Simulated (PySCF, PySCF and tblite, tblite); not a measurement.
# C₆H₁₀O₄: conformers and averaged spectra

Aim: find the conformers of C₆H₁₀O₄ (`COC(=O)C1OCCCO1`), weigh them, and average their properties.

Computed with tblite 0.8.0 (tight binding) and PySCF 2.14.0 (DFT, with response routines of our own); each step states its level. Atoms count from 0 throughout.

## 1. The molecule as given

20 atoms, charge 0, multiplicity 1; geometry from: MMFF94s geometry.

Bonds of the start (Å): C0–H10 1.10, C0–H11 1.09, C0–H12 1.08, C0–O1 1.44, C2–C4 1.57, C2–O3 1.21, C4–H13 1.11, C4–O5 1.42, C4–O9 1.43, C6–C7 1.51, C6–H14 1.10, C6–H15 1.10, C7–C8 1.51, C7–H16 1.10, C7–H17 1.11, C8–H18 1.10, C8–H19 1.10, C8–O9 1.42, O1–C2 1.37, O5–C6 1.42.

## 2. GFN2-xTB relaxation, conformer 1

The job: settings as JSON, then the geometry in Å.

```
{"job": {"xc": "GFN2-xTB", "basis": "xTB", "kind": "relax"}, "charge": 0, "multiplicity": 1}
C      3.278700     0.626100     0.248800
O      2.111000     0.319900    -0.539100
C      1.247400    -0.537000     0.091200
O      1.400000    -0.992600     1.201100
C      0.013800    -0.816500    -0.837400
O     -0.995000    -1.674500    -0.313800
C     -1.773600    -1.027200     0.683200
C     -2.394100     0.238400     0.131500
C     -1.309000     1.096500    -0.481000
O     -0.571800     0.346600    -1.428200
H      2.978200     1.133100     1.174500
H      3.841800    -0.280100     0.466200
H      3.893400     1.309100    -0.323500
H      0.452500    -1.381800    -1.680600
H     -1.163500    -0.805000     1.569500
H     -2.559100    -1.727500     1.013700
H     -2.951400     0.780000     0.903500
H     -3.106600    -0.054100    -0.664300
H     -0.642400     1.503200     0.291600
H     -1.755400     1.954200    -0.997000
```

Run with:

```
$ OMP_NUM_THREADS=1 python ens_run.py task.json out
```

This one command runs the whole study; its stages follow in the order run.

What it wrote:

```text
step      E/eV     max force
  0    -930.92623    1.643
  1    -931.02045    0.987
  2    -931.04818    0.953
  3    -931.06806    0.414
  4    -931.08693    0.520
  5    -931.10442    0.422
  6    -931.11243    0.259
  7    -931.11827    0.136
  8    -931.12116    0.165
  9    -931.12325    0.161
 10    -931.12469    0.118
 11    -931.12593    0.084
 12    -931.12680    0.076
 13    -931.12739    0.077
 14    -931.12795    0.069
 15    -931.12866    0.082
 16    -931.12948    0.082
 17    -931.13023    0.053
 18    -931.13084    0.051
 19    -931.13137    0.063
 20    -931.13182    0.059
 21    -931.13214    0.038
 22    -931.13214    0.038
 23    -931.13224    0.030
 24    -931.13238    0.058
 25    -931.13243    0.033
 26    -931.13249    0.037
 27    -931.13257    0.026
 28    -931.13263    0.027
 29    -931.13271    0.026
 30    -931.13281    0.028
 31    -931.13291    0.027
 32    -931.13304    0.033
 33    -931.13318    0.034
 34    -931.13334    0.030
 35    -931.13347    0.027
 36    -931.13357    0.024
 37    -931.13365    0.024
 38    -931.13372    0.025
 39    -931.13378    0.018
 40    -931.13383    0.018
 41    -931.13387    0.018
 42    -931.13391    0.020
 43    -931.13396    0.023
 44    -931.13402    0.021
 45    -931.13408    0.019
 46    -931.13413    0.016
 47    -931.13417    0.016
 48    -931.13420    0.014
 49    -931.13422    0.013
 50    -931.13425    0.012
 51    -931.13427    0.010
 52    -931.13428    0.009
 53    -931.13429    0.008
 54    -931.13430    0.007
 55    -931.13431    0.005
 56    -931.13432    0.007
 57    -931.13433    0.010
 58    -931.13434    0.010
 59    -931.13436    0.008
 60    -931.13436    0.007
 61    -931.13437    0.006
 62    -931.13438    0.007
 63    -931.13438    0.009
 64    -931.13439    0.007
 65    -931.13440    0.005
 66    -931.13440    0.004
 67    -931.13441    0.005
 68    -931.13441    0.004
 69    -931.13441    0.004
```

Hardware: 1 thread of Arm Neoverse N1, shared host.

Gain 0.208 eV; displacement 0.08 Å root mean square.

**GFN2-xTB relaxation, conformer 2**

The job: settings as JSON, then the geometry in Å.

```
{"job": {"xc": "GFN2-xTB", "basis": "xTB", "kind": "relax"}, "charge": 0, "multiplicity": 1}
C     -3.555400     0.534100    -0.051600
O     -2.143200     0.516500    -0.064400
C     -1.592600    -0.668000    -0.494600
O     -2.259300    -1.626700    -0.876200
C     -0.060100    -0.623900    -0.468400
O      0.408300     0.405600    -1.348200
C      1.835600     0.429400    -1.398400
C      2.410000     0.615900     0.005100
C      1.830800    -0.453300     0.921100
O      0.400400    -0.430000     0.864600
H     -3.956200     0.403600    -1.066900
H     -3.963600    -0.235600     0.621200
H     -3.890400     1.516300     0.328300
H      0.287400    -1.599800    -0.847100
H      2.137100     1.264100    -2.038500
H      2.193800    -0.500300    -1.841400
H      2.100500     1.600400     0.376200
H      3.495900     0.565100    -0.010200
H      2.124100    -0.254300     1.961100
H      2.191700    -1.448500     0.658000
```

What it wrote:

```text
step      E/eV     max force
  0    -930.90614    2.545
  1    -931.01004    2.388
  2    -931.03713    0.875
  3    -931.05272    0.457
  4    -931.06567    0.354
  5    -931.07886    0.449
  6    -931.08507    0.280
  7    -931.08770    0.100
  8    -931.08901    0.150
  9    -931.09058    0.188
 10    -931.09201    0.142
 11    -931.09322    0.071
 12    -931.09427    0.089
 13    -931.09532    0.103
 14    -931.09619    0.087
 15    -931.09669    0.049
 16    -931.09698    0.043
 17    -931.09725    0.061
 18    -931.09753    0.064
 19    -931.09776    0.046
 20    -931.09792    0.030
 21    -931.09792    0.030
 22    -931.09800    0.028
 23    -931.09823    0.062
 24    -931.09831    0.065
 25    -931.09844    0.064
 26    -931.09887    0.032
 27    -931.09898    0.031
 28    -931.09940    0.052
 29    -931.09965    0.046
 30    -931.09990    0.033
 31    -931.10007    0.029
 32    -931.10025    0.047
 33    -931.10044    0.051
 34    -931.10065    0.037
 35    -931.10087    0.032
 36    -931.10112    0.043
 37    -931.10140    0.056
 38    -931.10166    0.049
 39    -931.10187    0.037
 40    -931.10206    0.033
 41    -931.10224    0.034
 42    -931.10238    0.024
 43    -931.10247    0.019
 44    -931.10252    0.019
 45    -931.10256    0.018
 46    -931.10261    0.017
 47    -931.10266    0.017
 48    -931.10271    0.019
 49    -931.10277    0.024
 50    -931.10285    0.033
 51    -931.10295    0.032
 52    -931.10305    0.023
 53    -931.10313    0.019
 54    -931.10319    0.020
 55    -931.10323    0.017
 56    -931.10325    0.010
 57    -931.10326    0.008
 58    -931.10327    0.010
 59    -931.10328    0.011
 60    -931.10329    0.009
 61    -931.10330    0.005
 62    -931.10331    0.005
 63    -931.10331    0.006
 64    -931.10332    0.006
 65    -931.10332    0.005
 66    -931.10332    0.004
```

Hardware: 1 thread of Arm Neoverse N1, shared host.

Relaxing gained 0.197 eV and moved the atoms by 0.09 Å on average (rms).

## 3. GFN2-xTB relaxation, conformer 3

The job: settings as JSON, then the geometry in Å.

```
{"job": {"xc": "GFN2-xTB", "basis": "xTB", "kind": "relax"}, "charge": 0, "multiplicity": 1}
C      3.555300    -1.198300     0.470700
O      2.247600    -0.846800    -0.031400
C      1.579700     0.029100     0.777600
O      2.033200     0.545500     1.782200
C      0.174200     0.327800     0.169900
O     -0.522400    -0.888400    -0.116800
C     -1.751200    -0.637600    -0.780200
C     -2.616900     0.276800     0.071800
C     -1.832700     1.518400     0.424000
O     -0.601700     1.164700     1.025300
H      4.189200    -0.313900     0.499500
H      3.468000    -1.659000     1.463500
H      3.983200    -1.921900    -0.204700
H      0.378700     0.867400    -0.777500
H     -2.254600    -1.593300    -0.930800
H     -1.557900    -0.204300    -1.751100
H     -2.878800    -0.249600     0.999000
H     -3.553400     0.518400    -0.452800
H     -2.398900     2.133100     1.145500
H     -1.645800     2.142800    -0.456100
```

What it wrote:

```text
step      E/eV     max force
  0    -930.84421    2.120
  1    -930.92582    2.043
  2    -930.95428    0.741
  3    -930.96845    0.313
  4    -930.98787    0.328
  5    -931.00388    0.517
  6    -931.01740    0.380
  7    -931.02351    0.184
  8    -931.02667    0.173
  9    -931.02950    0.236
 10    -931.03225    0.211
 11    -931.03390    0.106
 12    -931.03456    0.044
 13    -931.03485    0.040
 14    -931.03485    0.040
 15    -931.03497    0.035
 16    -931.03517    0.047
 17    -931.03531    0.041
 18    -931.03546    0.034
 19    -931.03557    0.027
 20    -931.03572    0.036
 21    -931.03591    0.045
 22    -931.03613    0.037
 23    -931.03632    0.028
 24    -931.03647    0.027
 25    -931.03660    0.030
 26    -931.03676    0.036
 27    -931.03695    0.030
 28    -931.03712    0.027
 29    -931.03727    0.031
 30    -931.03740    0.038
 31    -931.03755    0.036
 32    -931.03773    0.034
 33    -931.03795    0.032
 34    -931.03819    0.044
 35    -931.03848    0.047
 36    -931.03879    0.045
 37    -931.03903    0.036
 38    -931.03917    0.027
 39    -931.03925    0.021
 40    -931.03932    0.019
 41    -931.03938    0.020
 42    -931.03943    0.019
 43    -931.03946    0.014
 44    -931.03949    0.011
 45    -931.03951    0.010
 46    -931.03953    0.010
 47    -931.03954    0.009
 48    -931.03955    0.008
 49    -931.03956    0.007
 50    -931.03957    0.008
 51    -931.03958    0.007
 52    -931.03959    0.008
 53    -931.03960    0.011
 54    -931.03961    0.010
 55    -931.03963    0.010
 56    -931.03964    0.009
 57    -931.03966    0.010
 58    -931.03967    0.010
 59    -931.03969    0.014
 60    -931.03970    0.012
 61    -931.03971    0.012
 62    -931.03973    0.012
 63    -931.03975    0.012
 64    -931.03979    0.019
 65    -931.03983    0.023
 66    -931.03991    0.023
 67    -931.04001    0.024
 68    -931.04015    0.030
 69    -931.04033    0.039
 70    -931.04045    0.128
 71    -931.04064    0.079
 72    -931.04088    0.030
 73    -931.04106    0.066
 74    -931.04117    0.068
 75    -931.04129    0.075
 76    -931.04146    0.033
 77    -931.04133    0.222
 78    -931.04177    0.020
 79    -931.04193    0.017
 80    -931.04076    0.456
 81    -931.04211    0.024
 82    -931.04221    0.016
 83    -931.03584    0.912
 84    -931.04230    0.014
 85    -931.04237    0.013
 86    -931.03717    0.846
 87    -931.04250    0.014
 88    -931.04260    0.014
 89    -931.03754    0.834
 90    -931.04274    0.014
 91    -931.04285    0.014
 92    -931.03776    0.843
 93    -931.04300    0.013
 94    -931.04312    0.012
 95    -931.03785    0.858
 96    -931.04328    0.011
 97    -931.04341    0.014
 98    -931.03786    0.874
 99    -931.04358    0.015
100    -931.04371    0.019
101    -931.03788    0.883
102    -931.04388    0.020
103    -931.04402    0.027
104    -931.04053    0.705
105    -931.04421    0.029
106    -931.04435    0.040
107    -931.04378    0.381
108    -931.04458    0.055
109    -931.04469    0.072
110    -931.04480    0.173
111    -931.04490    0.101
112    -931.04499    0.065
113    -931.04519    0.007
114    -931.04527    0.016
115    -931.04528    0.008
116    -931.04529    0.011
117    -931.04530    0.011
118    -931.04531    0.011
119    -931.04532    0.008
120    -931.04532    0.006
121    -931.04533    0.007
122    -931.04534    0.010
123    -931.04535    0.015
124    -931.04537    0.013
125    -931.04538    0.011
126    -931.04539    0.009
127    -931.04540    0.008
128    -931.04541    0.010
129    -931.04543    0.010
130    -931.04544    0.008
131    -931.04546    0.009
132    -931.04547    0.011
133    -931.04548    0.010
134    -931.04549    0.009
135    -931.04551    0.009
136    -931.04552    0.008
137    -931.04554    0.010
138    -931.04557    0.011
139    -931.04560    0.012
140    -931.04563    0.016
141    -931.04566    0.016
142    -931.04569    0.013
143    -931.04574    0.013
144    -931.04579    0.015
145    -931.04585    0.018
146    -931.04590    0.016
147    -931.04595    0.014
148    -931.04600    0.016
149    -931.04607    0.020
150    -931.04615    0.025
151    -931.04347    0.237
152    -931.04623    0.017
153    -931.04628    0.017
154    -931.04647    0.043
155    -931.04654    0.020
156    -931.04664    0.019
157    -931.04678    0.025
158    -931.04684    0.034
159    -931.04692    0.019
160    -931.04699    0.013
161    -931.04703    0.017
162    -931.04706    0.026
163    -931.04711    0.013
164    -931.04714    0.011
165    -931.04718    0.011
166    -931.04721    0.016
167    -931.04725    0.017
168    -931.04727    0.011
169    -931.04728    0.009
170    -931.04730    0.008
171    -931.04731    0.010
172    -931.04733    0.010
173    -931.04734    0.012
174    -931.04736    0.008
175    -931.04738    0.008
176    -931.04740    0.010
177    -931.04741    0.009
178    -931.04742    0.008
179    -931.04743    0.008
180    -931.04744    0.008
181    -931.04744    0.008
182    -931.04745    0.007
183    -931.04746    0.006
184    -931.04747    0.005
185    -931.04747    0.006
186    -931.04748    0.006
187    -931.04748    0.004
188    -931.04748    0.003
```

Relaxing gained 0.203 eV and moved the atoms by 0.44 Å on average (rms).

GFN2-xTB relaxation, conformer 4:

The job: settings as JSON, then the geometry in Å.

```
{"job": {"xc": "GFN2-xTB", "basis": "xTB", "kind": "relax"}, "charge": 0, "multiplicity": 1}
C      3.486800     0.062800     0.288400
O      2.302800    -0.651400    -0.059800
C      1.139600    -0.040200     0.130400
O      1.016100     1.078200     0.555000
C     -0.022100    -0.976500    -0.283800
O     -0.775000    -1.292300     0.869100
C     -2.071600    -0.716700     0.869700
C     -2.012500     0.738200     0.417400
C     -1.476400     0.749800    -1.019500
O     -0.774700    -0.455400    -1.324700
H      3.313500     1.158800     0.164500
H      3.750000    -0.160900     1.352000
H      4.283600    -0.303100    -0.397800
H      0.420600    -1.908300    -0.664800
H     -2.425300    -0.811300     1.897100
H     -2.730400    -1.290600     0.201700
H     -1.330600     1.281400     1.072500
H     -2.999100     1.195500     0.466900
H     -0.822300     1.613500    -1.186300
H     -2.289300     0.771800    -1.749100
```

What it wrote:

```text
step      E/eV     max force
  0    -930.98556    0.818
  1    -931.00829    0.438
  2    -931.01708    0.233
  3    -931.01784    0.130
  4    -931.01847    0.059
  5    -931.01855    0.034
  6    -931.01858    0.033
  7    -931.01859    0.008
  8    -931.01859    0.007
  9    -931.01860    0.004
```

The energy fell by 0.033 eV, and the atoms moved 0.01 Å (root mean square).

## 4. Shieldings, conformer 1: PBE0/6-31G*

The job: settings as JSON, then the geometry in Å.

```
{"job": {"xc": "PBE0", "basis": "6-31G*", "kind": "nmr", "pop": true}, "charge": 0, "multiplicity": 1}
C      3.213991     0.623598     0.247492
O      2.070522     0.260460    -0.520129
C      1.170134    -0.503105     0.089553
O      1.266313    -0.893403     1.222157
C      0.005709    -0.825932    -0.879359
O     -0.943504    -1.665482    -0.304842
C     -1.731707    -1.029762     0.695485
C     -2.375972     0.239259     0.137390
C     -1.262450     1.095141    -0.464948
O     -0.532567     0.346321    -1.423922
H      2.910807     1.122131     1.170224
H      3.792567    -0.266141     0.502580
H      3.796608     1.293796    -0.378402
H      0.430319    -1.380958    -1.726367
H     -1.111371    -0.792176     1.567526
H     -2.478739    -1.772465     0.979052
H     -2.896065     0.783217     0.924393
H     -3.083565    -0.028257    -0.648804
H     -0.588834     1.449956     0.330057
H     -1.657345     1.954482    -1.009035
```

What it wrote:

```text
coarse grid: 17064 points
cycle   1  E = -534.7927498684  dE =  1.766e+00  |g| = 1.099e+00  |ddm| = 4.268e+00
cycle   2  E = -534.3518543913  dE =  4.409e-01  |g| = 1.897e+00  |ddm| = 2.186e+00
cycle   3  E = -535.0052688714  dE = -6.534e-01  |g| = 3.012e-01  |ddm| = 1.523e+00
cycle   4  E = -535.0212280786  dE = -1.596e-02  |g| = 1.132e-01  |ddm| = 3.092e-01
cycle   5  E = -535.0234998864  dE = -2.272e-03  |g| = 2.187e-02  |ddm| = 8.599e-02
cycle   6  E = -535.0236045962  dE = -1.047e-04  |g| = 6.137e-03  |ddm| = 2.430e-02
cycle   7  E = -535.0236121379  dE = -7.542e-06  |g| = 1.531e-03  |ddm| = 6.074e-03
final grid: 165800 points
cycle   8  E = -534.9368389283  dE = -2.044e-05  |g| = 1.548e-02  |ddm| = 2.953e-02
cycle   9  E = -534.9367831993  dE =  5.573e-05  |g| = 2.330e-02  |ddm| = 2.680e-02
cycle  10  E = -534.9368856386  dE = -1.024e-04  |g| = 2.422e-03  |ddm| = 1.636e-02
cycle  11  E = -534.9368867483  dE = -1.110e-06  |g| = 5.416e-04  |ddm| = 1.915e-03
cycle  12  E = -534.9368868030  dE = -5.468e-08  |g| = 1.582e-04  |ddm| = 5.562e-04
cycle  13  E = -534.9368868080  dE = -5.089e-09  |g| = 3.436e-05  |ddm| = 1.514e-04
cycle  14  E = -534.9368868083  dE = -2.369e-10  |g| = 1.183e-05  |ddm| = 4.158e-05
converged SCF energy = -534.9368868083

GIAO shielding tensors (ppm)
atom      isotropic    diamagn.    paramagn.     s11        s22        s33       span
  0 C      145.410     242.538     -97.128    117.522    131.761    186.947     69.425
  1 O      170.180     396.629    -226.449     -8.667    254.613    264.594    273.261
  2 C       34.479     252.306    -217.827    -49.843     62.516     90.763    140.606
  3 O      -70.820     399.505    -470.325   -345.597   -201.485    334.623    680.220
  4 C      104.244     242.305    -138.061     84.147    107.634    120.953     36.806
  5 O      282.377     390.451    -108.074    229.168    292.815    325.149     95.981
  6 C      136.564     243.270    -106.707    117.496    123.422    168.773     51.277
  7 C      170.073     246.469     -76.396    162.512    167.107    180.599     18.087
  8 C      134.585     244.419    -109.834    115.214    122.276    166.266     51.052
  9 O      275.445     391.302    -115.856    207.533    287.808    330.994    123.461
 10 H       28.333      28.094       0.239     24.361     26.926     33.713      9.352
 11 H       28.562      26.991       1.571     24.643     26.421     34.623      9.980
 12 H       28.756      27.929       0.827     25.044     27.381     33.844      8.801
 13 H       27.154      28.863      -1.709     23.933     26.353     31.176      7.242
 14 H       27.490      29.834      -2.344     22.738     28.345     31.388      8.650
 15 H       28.439      29.364      -0.925     24.147     27.347     33.822      9.674
 16 H       31.490      29.415       2.075     28.335     28.471     37.666      9.331
 17 H       30.162      29.364       0.797     26.608     28.510     35.367      8.759
 18 H       28.641      30.903      -2.262     24.566     29.185     32.172      7.606
 19 H       28.360      30.005      -1.645     24.003     27.466     33.611      9.608
```

It took 60 s on 1 thread of Arm Neoverse N1, shared host; peak memory 0.77 GiB.

In short: HOMO -7.14 eV, LUMO 0.25 eV; dipole 2.08 D.

Orbitals, density, ELF and potential are computed afterwards from the orbital file.

Frontier orbitals at PBE0/6-31G*, with the share of their density that lies nearest to each atom:

| orbital | energy (eV) | lies on |
| --- | --- | --- |
| HOMO | -7.14 | O3 31 %; O9 22 %; O5 12 % |
| LUMO | 0.25 | C2 42 %; O3 26 %; O1 10 % |

ELF in a plane through or near 6 of the atoms.

Values, 10 rows by 14 columns:
```
0.00 0.00 0.00 0.00 0.00 0.00 0.00 0.00 0.00 0.00 0.00 0.00 0.00 0.00
0.00 0.00 0.00 0.00 0.00 0.00 0.00 0.00 0.02 0.01 0.00 0.00 0.00 0.00
0.00 0.00 0.00 0.00 0.00 0.00 0.00 0.10 0.95 0.86 0.00 0.00 0.00 0.00
0.00 0.00 0.69 0.75 0.01 0.01 0.02 0.61 0.76 0.31 0.04 0.01 0.00 0.00
0.00 0.02 0.83 0.93 0.41 0.64 0.03 0.43 0.63 0.35 0.73 0.21 0.00 0.00
0.00 0.00 0.43 0.93 0.43 0.46 0.53 0.04 0.23 0.93 0.32 0.06 0.00 0.00
0.00 0.00 0.91 1.00 0.02 0.67 0.67 0.04 0.52 0.67 0.81 0.02 0.00 0.00
0.00 0.00 0.01 0.06 0.02 0.41 0.51 0.02 0.08 0.72 0.99 0.12 0.00 0.00
0.00 0.00 0.00 0.00 0.00 0.00 0.00 0.00 0.00 0.02 0.02 0.00 0.00 0.00
0.00 0.00 0.00 0.00 0.00 0.00 0.00 0.00 0.00 0.00 0.00 0.00 0.00 0.00
```
The map spans 13.0 Å across and 9.9 Å up, centred on the molecule. Atoms in the plane (x, y in Å): C0 (-3.3, 0.2), C6 (1.8, -1.0), C7 (2.3, 0.4), C8 (1.1, 1.3), H11 (-3.8, -0.8), H15 (2.6, -1.7).

log10 of the density (e/Å³) in the same plane.

Values, 10 rows by 14 columns:
```
-4.0 -4.0 -4.0 -4.0 -4.0 -4.0 -4.0 -4.0 -4.0 -4.0 -4.0 -4.0 -4.0 -4.0
-4.0 -4.0 -4.0 -4.0 -4.0 -4.0 -4.0 -3.3 -2.8 -3.0 -4.0 -4.0 -4.0 -4.0
-4.0 -4.0 -3.6 -3.2 -3.8 -4.0 -3.1 -1.8 -1.0 -1.4 -3.0 -4.0 -4.0 -4.0
-4.0 -3.1 -1.8 -1.3 -1.9 -2.3 -2.0 -0.5  0.1 -0.7 -1.7 -2.6 -4.0 -4.0
-4.0 -2.6 -1.0  0.2 -0.2 -0.4 -1.3 -0.5  0.0  0.4 -0.2 -1.6 -3.4 -4.0
-4.0 -2.7 -1.1  0.2 -0.2 -0.1 -0.1 -1.1 -0.6  0.2 -0.7 -1.9 -3.7 -4.0
-4.0 -3.0 -1.6 -0.6 -1.3  0.0  0.1 -1.0 -0.1  0.3 -0.8 -2.3 -4.0 -4.0
-4.0 -4.0 -3.0 -2.5 -2.2 -1.1 -1.0 -1.6 -1.2 -0.8 -1.1 -2.5 -4.0 -4.0
-4.0 -4.0 -4.0 -4.0 -4.0 -3.2 -3.2 -3.7 -3.1 -2.6 -2.8 -3.7 -4.0 -4.0
-4.0 -4.0 -4.0 -4.0 -4.0 -4.0 -4.0 -4.0 -4.0 -4.0 -4.0 -4.0 -4.0 -4.0
```
The map spans 13.0 Å across and 9.9 Å up, centred on the molecule. Atoms in the plane (x, y in Å): C0 (-3.3, 0.2), C6 (1.8, -1.0), C7 (2.3, 0.4), C8 (1.1, 1.3), H11 (-3.8, -0.8), H15 (2.6, -1.7).

On the surface of density 0.002 e/bohr³ the electrostatic potential runs from -1.51 V near O3 to 0.98 V near H12.

(Continued in part 2 of 2.)
